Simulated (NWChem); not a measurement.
Atomisation of tert-butylamine (C$_{4}$H$_{11}$N)

```
C
N 1 1.4627
H 2 1.0197 1 109.74
H 2 1.0197 3 105.87 1 -118.36
C 1 1.5283 2 107.47 3 -178.87
H 5 1.0999 1 110.23 2 -56.83
H 5 1.1007 6 108.75 1 122.30
H 5 1.1026 6 107.87 7 116.52
C 1 1.5283 2 107.47 3 62.94
H 9 1.0999 1 110.23 2 56.83
H 9 1.1007 10 108.75 1 -122.30
H 9 1.1026 10 107.87 11 -116.52
C 1 1.5351 2 112.42 3 -57.97
H 13 1.1021 1 112.05 2 180.00
H 13 1.1024 14 107.67 1 121.97
H 13 1.1024 14 107.67 15 116.06
```
Charge 0, spin multiplicity 1.

Everything below was run with NWChem. The geometry was optimised at PBE0/def2-SVP, held to Cs symmetry and with no frequency check, so it may be a saddle point. It is one conformer; others weren't searched.

Basis set: def2-SVP. The atomisation energy is electronic alone: no zero-point, thermal, spin-orbit or counterpoise terms. No value is extrapolated to the basis-set limit. Free atoms are single determinants with multiplicities C 3, N 4, H 2.

The stability of the SCF solutions was not checked. Open-shell Hartree-Fock references start from PBE0 orbitals.

### Question
Order these methods by the atomisation energy they give, lowest first: HF, LDA (SVWN5), BLYP, PBE.

### Answer
HF (1106.9 kcal/mol), BLYP (1456.3 kcal/mol), PBE (1499.2 kcal/mol), LDA (SVWN5) (1680.3 kcal/mol)
